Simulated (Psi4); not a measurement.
# GeH2ClF (SMILES [F][GeH2][Cl]) at B3LYP/6-31G(d) (spherical functions), part 2 of 2

Psi4 1.11. Earlier steps stand in the parts before.

### Step 3. The triplet

Contents of input.in:

```
memory 1.6 GB

molecule {
  0 3
  F
  Ge 1 R2
  Cl 2 R3 1 A3
  H 2 R4 1 A4 3 D4
  H 2 R5 4 A5 1 D5

  R2 = 1.729602
  R3 = 2.132667
  A3 = 106.40965
  R4 = 1.528174
  A4 = 107.09014
  D4 = -116.61996
  R5 = 1.528095
  A5 = 117.41219
  D5 = 120.38195
  symmetry c1
  no_reorient
  no_com
}

set globals {
  reference            uks
  puream               true
  e_convergence        1e-09
  d_convergence        1e-08
  scf_type             pk
  dft_radial_points    99
  dft_spherical_points 590
  maxiter              200
}

E, wfn = gradient('b3lyp/6-31G*', return_wfn=True)
oeprop(wfn, 'QUADRUPOLE', 'MULLIKEN_CHARGES', 'DIPOLE')
```

Launch:

```bash
$ psi4 -i input.in -o input.out -n 1
```

input.out:

```text
Psi4 1.11 release

gradient() will perform analytic gradient computation.

   => Loading Basis Set <=

    Name: 6-31G*
    Role: ORBITAL
    Keyword: BASIS

         ---------------------------------------------------------
                                   SCF
                              UKS Reference
                        1 Threads,   1525 MiB Core
         ---------------------------------------------------------

  ==> Geometry <==

    Molecular point group: c1
    Full point group: C1

    Geometry (in Angstrom), charge = 0, multiplicity = 3:

       Center              X                  Y                   Z               Mass
    ------------   -----------------  -----------------  -----------------  -----------------
         F            0.000000722130     0.540551578011    -1.645799271043    18.998403162730
         GE           0.000000722130     0.540551578011     0.083802728957    73.921177761000
         CL           0.000000722130    -1.505244234069     0.686287606913    34.968852682000
         H           -1.305858279746     1.195046150098     0.532896145301     1.007825032230
         H            1.305766644721     1.195088742449     0.532835895656     1.007825032230

  Running in c1 symmetry.

  Rotational constants: A =      0.41967  B =      0.11627  C =      0.09456 [cm^-1]
  Rotational constants: A =  12581.34738  B =   3485.68161  C =   2834.71546 [MHz]
  Nuclear repulsion =  281.182580258705002

  Charge       = 0
  Multiplicity = 3
  Electrons    = 60
  Nalpha       = 31
  Nbeta        = 29

  ==> Algorithm <==

  SCF Algorithm Type is PK.
  DIIS enabled.
  MOM disabled.
  Fractional occupation disabled.
  Guess Type is SAD.
  Energy threshold   = 1.00e-09
  Density threshold  = 1.00e-08
  Integral threshold = 1.00e-12

  ==> Primary Basis <==

  Basis Set: 6-31G*
    Blend: 6-31G*
    Number of shells: 30
    Number of basis functions: 68
    Number of Cartesian functions: 73
    Spherical Harmonics?: true
    Max angular momentum: 2

  ==> DFT Potential <==

   => LibXC <=

    Version 7.1.2

   => Composite Functional: B3LYP <=

    B3LYP Hyb-GGA Exchange-Correlation Functional

    Deriv               =              1
    GGA                 =           TRUE
    Meta                =          FALSE

    Exchange Hybrid     =           TRUE
    MP2 Hybrid          =          FALSE

   => Exchange Functionals <=

    0.0800   Slater exchange
    0.7200         Becke 88

   => Exact (HF) Exchange <=

    0.2000               HF

   => Correlation Functionals <=

    0.1900   Vosko, Wilk & Nusair (VWN5_RPA)
    0.8100   Lee, Yang & Parr

   => LibXC Density Thresholds  <==

    XC_HYB_GGA_XC_B3LYP:  1.00E-15

   => Molecular Quadrature <=

    Radial Scheme          =       TREUTLER
    Pruning Scheme         =           NONE
    Nuclear Scheme         =       TREUTLER

    Blocking Scheme        =         OCTREE
    BS radius alpha        =              1
    Pruning alpha          =              1
    Radial Points          =             99
    Spherical Points       =            590
    Total Points           =         278431
    Total Blocks           =           2094
    Max Points             =            256
    Max Functions          =             67
    Weights Tolerance      =       1.00E-15

  ==> Integral Setup <==

  Using in-core PK algorithm.
   Calculation information:
      Number of atoms:                   5
      Number of AO shells:              30
      Number of primitives:             93
      Number of atomic orbitals:        73
      Number of basis functions:        68

      Integral cutoff                 1.00e-12
      Number of threads:                 1

  Performing in-core PK
  Using 5506062 doubles for integral storage.
  We computed 96709 shell quartets total.
  Whereas there are 108345 unique shell quartets.

  ==> DiskJK: Disk-Based J/K Matrices <==

    J tasked:                  Yes
    K tasked:                  Yes
    wK tasked:                  No
    Memory [MiB]:              726
    Schwarz Cutoff:          1E-12

  Cached 100.0% of DFT collocation blocks in 0.408 [GiB].

  Minimum eigenvalue in the overlap matrix is 2.6853755175E-02.
  Reciprocal condition number of the overlap matrix is 7.5300355983E-03.
    Using symmetric orthogonalization.

  ==> Pre-Iterations <==

  SCF Guess: Superposition of Atomic Densities via on-the-fly atomic UHF (no occupation information).

   -------------------------
    Irrep   Nso     Nmo
   -------------------------
     A         68      68
   -------------------------
    Total      68      68
   -------------------------

  ==> Iterations <==

                        Total Energy        Delta E     RMS |[F,P]|

   @UKS iter SAD: -2634.71200971759299   -2.63471e+03   0.00000e+00
   @UKS iter   1: -2636.28848003916937   -1.57647e+00   4.03499e-02 DIIS/ADIIS
   @UKS iter   2: -2631.39243182374958    4.89605e+00   8.73643e-02 DIIS/ADIIS
   @UKS iter   3: -2637.58576353701574   -6.19333e+00   1.46754e-02 DIIS/ADIIS
   @UKS iter   4: -2637.64598071651835   -6.02172e-02   7.92359e-03 DIIS/ADIIS
   @UKS iter   5: -2637.80720284759400   -1.61222e-01   5.37434e-04 DIIS/ADIIS
   @UKS iter   6: -2637.80773094288634   -5.28095e-04   6.41791e-04 DIIS/ADIIS
   @UKS iter   7: -2637.80937372416474   -1.64278e-03   1.60719e-04 DIIS/ADIIS
   @UKS iter   8: -2637.80974137378371   -3.67650e-04   1.20665e-04 DIIS/ADIIS
   @UKS iter   9: -2637.81001280807459   -2.71434e-04   3.99330e-05 DIIS
   @UKS iter  10: -2637.81006547868583   -5.26706e-05   2.93560e-05 DIIS
   @UKS iter  11: -2637.81007735948879   -1.18808e-05   1.14064e-05 DIIS
   @UKS iter  12: -2637.81008048814238   -3.12865e-06   5.64787e-06 DIIS
   @UKS iter  13: -2637.81008082908647   -3.40944e-07   2.01581e-06 DIIS
   @UKS iter  14: -2637.81008086705924   -3.79728e-08   9.09315e-07 DIIS
   @UKS iter  15: -2637.81008087327245   -6.21321e-09   4.01663e-07 DIIS
   @UKS iter  16: -2637.81008087411237   -8.39918e-10   1.22234e-07 DIIS
   @UKS iter  17: -2637.81008087419923   -8.68567e-11   3.42791e-08 DIIS
   @UKS iter  18: -2637.81008087421014   -1.09139e-11   2.04661e-08 DIIS
   @UKS iter  19: -2637.81008087421287   -2.72848e-12   5.12614e-09 DIIS
  Energy and wave function converged.

  ==> Post-Iterations <==

   Electrons on quadrature grid:
      Nalpha   =   31.0000007694 ; deviation = 7.694e-07
      Nbeta    =   29.0000007951 ; deviation = 7.951e-07
      Ntotal   =   60.0000015645 ; deviation = 1.564e-06

   @Spin Contamination Metric:   6.554502923E-03
   @S^2 Expected:                2.000000000E+00
   @S^2 Observed:                2.006554503E+00
   @S   Expected:                1.000000000E+00
   @S   Observed:                1.000000000E+00

    Orbital Energies [Eh]
    ---------------------

    Alpha Occupied:

       1A   -398.755316     2A   -101.574379     3A    -49.834437
       4A    -44.358315     5A    -44.357336     6A    -44.356867
       7A    -24.664963     8A     -9.508496     9A     -7.273916
      10A     -7.264598    11A     -7.259434    12A     -6.268901
      13A     -4.440291    14A     -4.438059    15A     -4.437848
      16A     -1.257659    17A     -1.245524    18A     -1.244661
      19A     -1.241789    20A     -1.240736    21A     -1.133137
      22A     -0.881164    23A     -0.591089    24A     -0.448712
      25A     -0.442483    26A     -0.439665    27A     -0.402036
      28A     -0.383765    29A     -0.370736    30A     -0.367504
      31A     -0.079732

    Alpha Virtual:

      32A     -0.006231    33A      0.032786    34A      0.092133
      35A      0.104199    36A      0.138063    37A      0.153203
      38A      0.225926    39A      0.347569    40A      0.408159
      41A      0.416223    42A      0.432712    43A      0.469125
      44A      0.519148    45A      0.566798    46A      0.629231
      47A      0.696677    48A      0.793117    49A      0.794984
      50A      0.867376    51A      0.897784    52A      0.989234
      53A      1.049226    54A      1.200517    55A      1.313757
      56A      1.314650    57A      1.347868    58A      1.785918
      59A      1.867863    60A      1.869316    61A      1.959033
      62A      1.980614    63A      2.399310    64A      3.292920
      65A      3.321067    66A      3.388686    67A      3.435566
      68A      3.509041

    Beta Occupied:

       1A   -398.753852     2A   -101.567617     3A    -49.833075
       4A    -44.356640     5A    -44.356225     6A    -44.355958
       7A    -24.661563     8A     -9.501760     9A     -7.258270
      10A     -7.256745    11A     -7.255158    12A     -6.265570
      13A     -4.437305    14A     -4.435305    15A     -4.435160
      16A     -1.254011    17A     -1.241755    18A     -1.240035
      19A     -1.238932    20A     -1.237315    21A     -1.125606
      22A     -0.838728    23A     -0.562960    24A     -0.428938
      25A     -0.418194    26A     -0.415418    27A     -0.365571
      28A     -0.354563    29A     -0.350175

    Beta Virtual:

      30A     -0.273098    31A      0.000609    32A      0.003190
      33A      0.054331    34A      0.111554    35A      0.112643
      36A      0.157024    37A      0.169781    38A      0.235812
      39A      0.363526    40A      0.425145    41A      0.425495
      42A      0.461469    43A      0.478768    44A      0.533639
      45A      0.585613    46A      0.649371    47A      0.712097
      48A      0.837178    49A      0.843774    50A      0.914297
      51A      0.917762    52A      1.021380    53A      1.091364
      54A      1.229366    55A      1.320465    56A      1.320730
      57A      1.352264    58A      1.789416    59A      1.871708
      60A      1.873132    61A      1.963220    62A      1.983770
      63A      2.406491    64A      3.301500    65A      3.327903
      66A      3.397566    67A      3.443002    68A      3.516460

    Final Occupation by Irrep:
              A
    DOCC [    29 ]
    SOCC [     2 ]
    NA   [    31 ]
    NB   [    29 ]

  @UKS Final Energy: -2637.81008087421287

   => Energetics <=

    Nuclear Repulsion Energy =            281.1825802587050021
    One-Electron Energy =               -4230.2532824393401825
    Two-Electron Energy =                1406.7143175808264459
    DFT Exchange-Correlation Energy =     -95.4536962744042796
    Empirical Dispersion Energy =           0.0000000000000000
    VV10 Nonlocal Energy =                  0.0000000000000000
    Total Energy =                      -2637.8100808742128720

  UHF NO Occupations:
  HONO-2 :   29  A 1.9985333
  HONO-1 :   30  A 1.0000000
  HONO-0 :   31  A 1.0000000
  LUNO+0 :   32  A 0.0014667
  LUNO+1 :   33  A 0.0012965
  LUNO+2 :   34  A 0.0002512
  LUNO+3 :   35  A 0.0000779

Computation Completed

Properties will be evaluated at   0.000000,   0.000000,   0.000000 [a0]

Properties computed using the SCF density matrix

 Multipole Moments:

 ------------------------------------------------------------------------------------
     Multipole            Electronic (a.u.)      Nuclear  (a.u.)        Total (a.u.)
 ------------------------------------------------------------------------------------

 L = 1.  Multiply by 2.5417464519 to convert [e a0] to [Debye]
 Dipole X            :          0.0000960           -0.0000940            0.0000020
 Dipole Y            :          2.0342832           -1.9585167            0.0757666
 Dipole Z            :         -0.3844124            1.1378329            0.7534206
 Magnitude           :                                                    0.7572206

 ------------------------------------------------------------------------------------

	total time  =         24 seconds =       0.40 minutes

         ------------------------------------------------------------
                                   SCF GRAD
         ------------------------------------------------------------

  ==> Geometry <==

    Molecular point group: c1
    Full point group: C1

    Geometry (in Angstrom), charge = 0, multiplicity = 3:

       Center              X                  Y                   Z               Mass
    ------------   -----------------  -----------------  -----------------  -----------------
         F            0.000000722130     0.540551578011    -1.645799271043    18.998403162730
         GE           0.000000722130     0.540551578011     0.083802728957    73.921177761000
         CL           0.000000722130    -1.505244234069     0.686287606913    34.968852682000
         H           -1.305858279746     1.195046150098     0.532896145301     1.007825032230
         H            1.305766644721     1.195088742449     0.532835895656     1.007825032230

  Nuclear repulsion =  281.182580258705002

  ==> Basis Set <==

  Basis Set: 6-31G*
    Blend: 6-31G*
    Number of shells: 30
    Number of basis functions: 68
    Number of Cartesian functions: 73
    Spherical Harmonics?: true
    Max angular momentum: 2

  ==> DirectJKGrad: Integral-Direct SCF Gradients <==

    Gradient:                    1
    J tasked:                  Yes
    K tasked:                  Yes
    wK tasked:                  No
    Integrals threads:           1
    Schwarz Cutoff:          1E-12

  ==> DFT Potential <==

   => LibXC <=

    Version 7.1.2

   => Composite Functional: B3LYP <=

    B3LYP Hyb-GGA Exchange-Correlation Functional

    Deriv               =              1
    GGA                 =           TRUE
    Meta                =          FALSE

    Exchange Hybrid     =           TRUE
    MP2 Hybrid          =          FALSE

   => Exchange Functionals <=

    0.0800   Slater exchange
    0.7200         Becke 88

   => Exact (HF) Exchange <=

    0.2000               HF

   => Correlation Functionals <=

    0.1900   Vosko, Wilk & Nusair (VWN5_RPA)
    0.8100   Lee, Yang & Parr

   => LibXC Density Thresholds  <==

    XC_HYB_GGA_XC_B3LYP:  1.00E-15

   => Molecular Quadrature <=

    Radial Scheme          =       TREUTLER
    Pruning Scheme         =           NONE
    Nuclear Scheme         =       TREUTLER

    Blocking Scheme        =         OCTREE
    BS radius alpha        =              1
    Pruning alpha          =              1
    Radial Points          =             99
    Spherical Points       =            590
    Total Points           =         278431
    Total Blocks           =           2094
    Max Points             =            256
    Max Functions          =             67
    Weights Tolerance      =       1.00E-15

  -Total Gradient:
     Atom            X                  Y                   Z
    ------   -----------------  -----------------  -----------------
       1        0.000001008175    -0.011602797458     0.027848579097
       2        0.000012644644    -0.046723285855     0.021649981878
       3        0.000000454450     0.126655925976    -0.036279617702
       4        0.023140187340    -0.034180920230    -0.006583373197
       5       -0.023154287986    -0.034191892107    -0.006588740383

	total time  =          5 seconds =       0.08 minutes

Properties will be evaluated at   0.000000,   0.000000,   0.000000 [a0]
OEProp: No title given, name of density matrix used for the following properties is 'SCF alpha density'

 Multipole Moments:

 ------------------------------------------------------------------------------------
     Multipole            Electronic (a.u.)      Nuclear  (a.u.)        Total (a.u.)
 ------------------------------------------------------------------------------------

 L = 1.  Multiply by 2.5417464519 to convert [e a0] to [Debye]
 Dipole X            :          0.0000960           -0.0000940            0.0000020
 Dipole Y            :          2.0342832           -1.9585167            0.0757666
 Dipole Z            :         -0.3844124            1.1378329            0.7534206
 Magnitude           :                                                    0.7572206

 L = 2.  Multiply by 1.3450342976 to convert [e a0^2] to [Debye ang]
 Quadrupole XX       :        -37.2916885           12.1783752          -25.1133133
 Quadrupole XY       :          0.0000833           -0.0002013           -0.0001180
 Quadrupole XZ       :          0.0004093           -0.0004565           -0.0000472
 Quadrupole YY       :       -218.6109764          190.5317793          -28.0791972
 Quadrupole YZ       :         82.7495330          -81.5811918            1.1683411
 Quadrupole ZZ       :       -147.4519064          118.4785171          -28.9733893
 Traceless XX        :         97.1598353          -94.8845153            2.2753200
 Traceless YY        :        -84.1594527           83.4688888           -0.6905639
 Traceless ZZ        :        -13.0003826           11.4156266           -1.5847561

 ------------------------------------------------------------------------------------
  Mulliken Charges: (a.u.)
   Center  Symbol    Alpha    Beta     Spin     Total
       1     F     4.72452  4.64881  0.07571 -0.37333
       2    GE    16.33747 15.64181  0.69567  0.02072
       3    CL     8.76442  8.05966  0.70476  0.17592
       4     H     0.58681  0.32485  0.26197  0.08834
       5     H     0.58677  0.32488  0.26189  0.08836

   Total alpha = 31.00000, Total beta = 29.00000, Total charge =  0.00000

    Psi4 run time: 0:00:28.98
```

Run time: 31 s. Hardware: 1 thread of AMD EPYC 7R43 (Zen 3), shared host; peak memory 0.69 GiB.

### Step 4. Outcome

This closing draws on all 2 parts.

Level: B3LYP/6-31G* (spherical functions).

| quantity | value |
| --- | --- |
| singlet: total energy | -2638.06274 Eh |
| singlet: dipole moment | 2.36 D |
| singlet: HOMO energy | -8.80 eV |
| singlet: LUMO energy | -0.39 eV |
| singlet: HOMO–LUMO gap | 8.41 eV |
| singlet: largest force on an atom | 0.595 eV/Å |
| triplet: total energy | -2637.81008 Eh |
| triplet: dipole moment | 1.92 D |
| triplet: HOMO energy (highest over α and β) | -2.17 eV |
| triplet: ⟨S²⟩ | 2.007 |
| triplet: largest force on an atom | 6.775 eV/Å |
| vertical energy of the triplet above the singlet | 6.875 eV |

At this shape the triplet lies 6.88 eV (663 kJ/mol) above the singlet. The largest force (singlet) is 0.59 eV/Å: the shape isn't a stationary point for this species at this level.
